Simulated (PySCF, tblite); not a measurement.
# C5H3BrF radical: geometry, infrared bands and EPR parameters

Wanted: the infrared bands and EPR parameters of C5H3BrF radical (`FC1=[C]/C(=C/Br)C1`), by calculation.

Programs: tblite 0.8.0 and PySCF 2.14.0, with density-fitted response routines of our own. Each step states its level of theory. These are calculated values for one molecule in the gas phase, unless marked as measured. Atoms are numbered from 0 throughout.

## 1. The molecule as given

10 atoms, charge 0, multiplicity 2; geometry from: force field or distance geometry start.

Bonds of the start (Å): F0–C1 1.33, C1–C2 1.26, C2–C3 1.43, C3–C4 1.31, C4–Br5 1.85, C3–C6 1.73, C6–C1 1.82, C4–H7 1.08, C6–H8 1.09, C6–H9 1.10.

## 2. Optimising the geometry with GFN2-xTB

The job: settings as JSON, then the geometry in Å.

```
{"job": {"kind": "relax", "xc": "GFN2-xTB", "basis": "xTB"}, "charge": 0, "multiplicity": 2}
F     -2.945800    -1.098600     0.167900
C     -1.786400    -0.592000     0.591600
C     -0.579200    -0.964800     0.581900
C      0.595500    -0.298400     0.113400
C      1.896400    -0.316900    -0.061300
Br     2.840000     1.089600    -0.812300
C     -0.766100     0.734800    -0.121600
H      2.510600    -1.165100     0.209100
H     -0.995700     0.957500    -1.165100
H     -0.760400     1.658600     0.473700
```

On the command line:

```
> OMP_NUM_THREADS=1 python probes_run.py task.json out
```

This one command runs all jobs of the session in turn.

The log of the run:

```text
step      E/eV     max force
  0    -565.27302    7.150
  1    -565.46698    6.801
  2    -565.93717    1.568
  3    -566.07520    1.206
  4    -566.21696    0.982
  5    -566.29192    0.799
  6    -566.34765    0.715
  7    -566.38397    0.716
  8    -566.40461    0.619
  9    -566.42297    0.402
 10    -566.44263    0.529
 11    -566.46502    0.571
 12    -566.48647    0.487
 13    -566.50924    0.477
 14    -566.78948    2.737
 15    -566.17621    5.403
 16    -566.77019    2.722
 17    -566.75083    2.712
 18    -567.41665    3.342
 19    -567.53261    2.087
 20    -567.68315    1.089
 21    -567.72525    0.551
 22    -567.74610    0.470
 23    -567.76002    0.470
 24    -567.77273    0.407
 25    -567.78415    0.417
 26    -567.79274    0.281
 27    -567.79841    0.205
 28    -567.80198    0.185
 29    -567.80431    0.128
 30    -567.80626    0.158
 31    -567.80807    0.174
 32    -567.80964    0.136
 33    -567.81102    0.120
 34    -567.81228    0.137
 35    -567.81359    0.139
 36    -567.81504    0.117
 37    -567.81646    0.109
 38    -567.81767    0.090
 39    -567.81863    0.095
 40    -567.81941    0.078
 41    -567.82010    0.074
 42    -567.82061    0.072
 43    -567.82089    0.049
 44    -567.82100    0.023
 45    -567.82105    0.018
 46    -567.82110    0.021
 47    -567.82116    0.032
 48    -567.82123    0.033
 49    -567.82131    0.029
 50    -567.82138    0.030
 51    -567.82147    0.028
 52    -567.82157    0.029
 53    -567.82164    0.019
 54    -567.82169    0.014
 55    -567.82171    0.013
 56    -567.82173    0.016
 57    -567.82176    0.018
 58    -567.82178    0.017
 59    -567.82180    0.013
 60    -567.82181    0.011
 61    -567.82182    0.011
 62    -567.82184    0.015
 63    -567.82186    0.018
 64    -567.82187    0.015
 65    -567.82187    0.009
```

Step by step: (not every step is listed)

```csv
step,energy from step 0 (eV),largest force (eV/Å)
0,0.0000,7.1503
1,-0.1940,6.8013
2,-0.6642,1.5681
3,-0.8022,1.2057
4,-0.9439,0.9822
5,-1.0189,0.7993
6,-1.0746,0.7149
7,-1.1110,0.7155
8,-1.1316,0.6190
13,-1.2362,0.4770
18,-2.1436,3.3421
23,-2.4870,0.4703
28,-2.5290,0.1847
33,-2.5380,0.1196
38,-2.5447,0.0895
43,-2.5479,0.0485
48,-2.5482,0.0327
53,-2.5486,0.0191
58,-2.5488,0.0166
60,-2.5488,0.0109
61,-2.5488,0.0114
62,-2.5488,0.0149
63,-2.5488,0.0177
64,-2.5489,0.0148
65,-2.5489,0.0093
```

Close pairs (by a distance rule), those that changed most:

```csv
bond,before (Å),after (Å),change (Å)
C1–C6,1.819,1.523,-0.296
C3–C6,1.725,1.527,-0.198
C1–C2,1.263,1.330,+0.067
C4–Br5,1.853,1.893,+0.041
C2–C3,1.430,1.459,+0.030
F0–C1,1.334,1.318,-0.017
C6–H9,1.099,1.089,-0.010
C3–C4,1.313,1.318,+0.005
```

The next job starts from the end point, and lists it.

## 3. Vibrational analysis with GFN2-xTB

The job: settings as JSON, then the geometry in Å.

```
{"job": {"kind": "ir", "xc": "GFN2-xTB", "basis": "xTB"}, "charge": 0, "multiplicity": 2}
F     -2.883648    -0.627497     0.459261
C     -1.573981    -0.553998     0.333079
C     -0.517331    -1.329701     0.560309
C      0.455542    -0.344351     0.099967
C      1.765333    -0.272267    -0.027860
Br     2.617641     1.279070    -0.700152
C     -0.715527     0.594312    -0.181702
H      2.444412    -1.066374     0.232747
H     -0.853691     0.834719    -1.235147
H     -0.729867     1.490742     0.436971
```

The log of the run:

```text
mode    cm-1     km/mol
  1      90.3      3.12
  2      97.3      3.31
  3     238.8      5.71
  4     284.1      0.74
  5     401.9      7.00
  6     415.0     16.51
  7     473.0      0.25
  8     617.0     15.51
  9     675.0     13.13
 10     746.5     20.97
 11     853.3      0.60
 12     899.7      3.04
 13     995.0     24.70
 14    1024.6      2.24
 15    1070.1     23.83
 16    1142.6     33.58
 17    1170.5    165.77
 18    1213.2     53.02
 19    1408.2      4.39
 20    1674.3    143.84
 21    1757.6    119.32
 22    2985.8      9.08
 23    2987.0      6.32
 24    3098.6     10.57
```

Which atoms move in the most intense modes:

```csv
cm⁻¹,km/mol,atoms
746,21.0,"H7 77 %, C4 18 %"
995,24.7,"C6 47 %, C2 21 %"
1070,23.8,"C2 39 %, C3 28 %, C6 11 %"
1143,33.6,"H9 24 %, H8 24 %, C1 15 %, H7 10 %"
1170,165.8,"H7 44 %, C2 11 %, C1 10 %"
1213,53.0,"C1 31 %, H7 25 %, C3 13 %, C2 11 %"
1674,143.8,"C1 34 %, C3 26 %, C2 21 %, C4 15 %"
1758,119.3,"C3 38 %, C1 28 %, C4 18 %, C2 13 %"
```

## 4. g tensor and hyperfine couplings: B3LYP/def2-TZVP-core+pcH-1

Settings changed since step 3:

```diff
@@ -1,2 +1,2 @@
-{"job": {"kind": "ir", "xc": "GFN2-xTB", "basis": "xTB"}, "charge": 0, "multiplicity": 2}
+{"job": {"kind": "epr", "basis": "pcH-1"}, "charge": 0, "multiplicity": 2}
 F     -2.883648    -0.627497     0.459261
```

Level: UKS B3LYP, def2-TZVP-core on Br, pcH-1 on C F H, non-relativistic, mean-field spin-orbit, GIAO.

The log of the run:

```text
UKS, coarse grid
  cycle   1  E = -2866.14939443  |g| = 1.59e+00
  cycle   2  E = -2866.11812211  |g| = 7.09e-01
  cycle   3  E = -2866.12069770  |g| = 5.17e-01
  cycle   4  E = -2866.20924610  |g| = 1.58e-01
  cycle   5  E = -2866.22044293  |g| = 4.16e-02
  cycle   6  E = -2866.22111592  |g| = 1.12e-02
  cycle   7  E = -2866.22117110  |g| = 3.51e-03
  cycle   8  E = -2866.22118235  |g| = 1.96e-03
  cycle   9  E = -2866.22118616  |g| = 1.17e-03
  cycle  10  E = -2866.22119139  |g| = 5.93e-04
UKS, final grid
  cycle   1  E = -2866.22115367  |g| = 5.73e-04
  cycle   2  E = -2866.22115374  |g| = 8.86e-04
  cycle   3  E = -2866.22115416  |g| = 2.03e-04
  cycle   4  E = -2866.22115427  |g| = 1.68e-04
  cycle   5  E = -2866.22115437  |g| = 8.05e-05
  cycle   6  E = -2866.22115438  |g| = 4.90e-05
  cycle   7  E = -2866.22115439  |g| = 1.92e-05
E = -2866.22115439 Eh   <S^2> = 0.7575 (exact 0.7500)
g shifts (ppm)      1          2          3
  rmc          -164       -164       -164
  gc             19         15          5
  oz_so       -1744        320       2659
  total       -1888        171       2500
hyperfine (MHz)  atom isotope    a_iso     a_fc   dipolar eigenvalues
    0   19F       8.58       8.25    -50.52     -2.34     52.85
    1   13C     -10.28     -10.27    -26.79     -4.42     31.21
    2   13C     414.45     414.66    -75.20    -58.31    133.51
    3   13C      18.49      18.57    -13.10     -7.85     20.95
    4   13C      -4.55      -4.57     -2.13      0.81      1.32
    5  79Br       1.48       1.28     -2.64      1.23      1.40
    6   13C      82.47      82.48     -9.20     -7.71     16.91
    7    1H       4.02       4.02     -2.88     -2.02      4.90
    8    1H      16.47      16.47     -5.35     -0.76      6.10
    9    1H      16.22      16.21     -5.35     -0.76      6.10
```

It took 2.6 min on 1 thread of Arm Neoverse V2, shared host; peak memory 1.1 GiB.

Principal g values 2.00043, 2.00249, 2.00482; g(iso) = 2.00258, against 2.00232 for a free electron.

Hyperfine couplings; where a row names several nuclei, a(iso) is their mean (it holds for fast rotation or exchange) and the dipolar term the largest among them:

```csv
nuclei,isotope,a(iso) (MHz),"a(iso) (G, at g = 2.0023)",largest dipolar term (MHz)
C2,13C,414.5,147.9,133.5
C6,13C,82.5,29.4,16.9
C3,13C,18.5,6.6,21.0
"H8, H9",1H,16.3,5.8,6.1
C1,13C,-10.3,-3.7,31.2
F0,19F,8.6,3.1,52.9
C4,13C,-4.6,-1.6,-2.1
H7,1H,4.0,1.4,4.9
Br5,79Br,1.5,0.5,-2.6
```

Mulliken spin populations:

```csv
atom,value (e)
F0,0.00
C1,-0.06
C2,0.94
C3,0.00
C4,0.01
Br5,0.00
C6,0.09
H7,0.01
H8,0.01
H9,0.01
```

In first order the couplings over 0.8 MHz of 1H, 19F, 79Br give 48 distinct lines over 17.7 G, if the averaged nuclei exchange fast; the same motion can average rows kept apart here too.

The fields below are evaluated on a grid from the run's orbitals.

ELF in a plane through or near 8 of the atoms.

Ten even steps from ' ' (0.00) to '@' (1.00):
```
                                                        
                                                        
            ..::::::..                                  
          ..==******==                                  
        ..--**##%%%%**                                  
    ..::++**++++%%%%##..  ..::--::..                    
    --++##**==++--##**    ::==**++--..                  
  ..==##%%++****::++==  ..====::--==..    ....          
  ..==##%%%%--::++**::..==%%++##::##--..::**==..        
    --++####****%%##++**++%%@@++%%%%++--##%%##--        
    ..--====--++++::--%%..--##==**--::**####%%==        
            ..**++==..%%::::##--++==::##**==%%==        
            **@@@@@@==++++@@@@::**%%==--##%%##--        
          ::@@@@@@@@==..--%%****::##--..::++==..        
          ::@@@@@@@@::  ..##%%##%%**..    ....          
            ++%%%%++    ..##%%@@%%**::                  
            ..----..    ..**%%%%%%**::                  
                          --++##**--                    
                            ..::..                      
                                                        
```
The map spans 11.1 Å across and 8.0 Å up, centred on the molecule. Atoms in the plane (x, y in Å): F0 (3.0, -0.4), C1 (1.6, -0.5), C2 (0.7, -1.4), C3 (-0.4, -0.4), C4 (-1.7, -0.4), Br5 (-2.8, 1.2), C6 (0.6, 0.7), H7 (-2.3, -1.3).

On the surface of density 0.002 e/bohr³ the electrostatic potential runs from -0.39 V near F0 to 1.15 V near H7.

The spin density lies nearest to C2 76 %; C1 8 % (both signs).

## 5. Summary of results

| quantity | value |
| --- | --- |
| strongest single infrared mode (GFN2-xTB) | 1170 cm⁻¹, 166 km/mol |
| zero-point energy (GFN2-xTB) | 37.6 kcal/mol |
| g(iso) (B3LYP) | 2.00258 |
| ⟨S²⟩ | 0.757 (exact 0.75) |
| largest a(iso) (averaged by class) | 13C on C2, 414.5 MHz |
| potential on the surface of density 0.002 e/bohr³, 1st and 99th percentile | -0.39 V and 1.15 V |

Relaxing lowered the energy by 2.549 eV in 65 steps; the close pair that moved most is C1–C6, from 1.819 to 1.523 Å. No mode is imaginary among the 24: a minimum at this level. The strongest single mode, at 1170 cm⁻¹, has its largest shares on H7, C2 and C1 (the list is cut at 3 atoms). Unscaled tight-binding wavenumbers are off by several per cent, some by more. Its intensities can rank the bands wrongly. Most of the unpaired spin sits on C2 (0.94 e). The isotropic g lies 0.3 ppt above the free-electron value. The hyperfine terms hold no scalar relativity, which the heavier nuclei need. The conformer search found further structures of the same energy, which may be mirror or relabelled copies of this one.
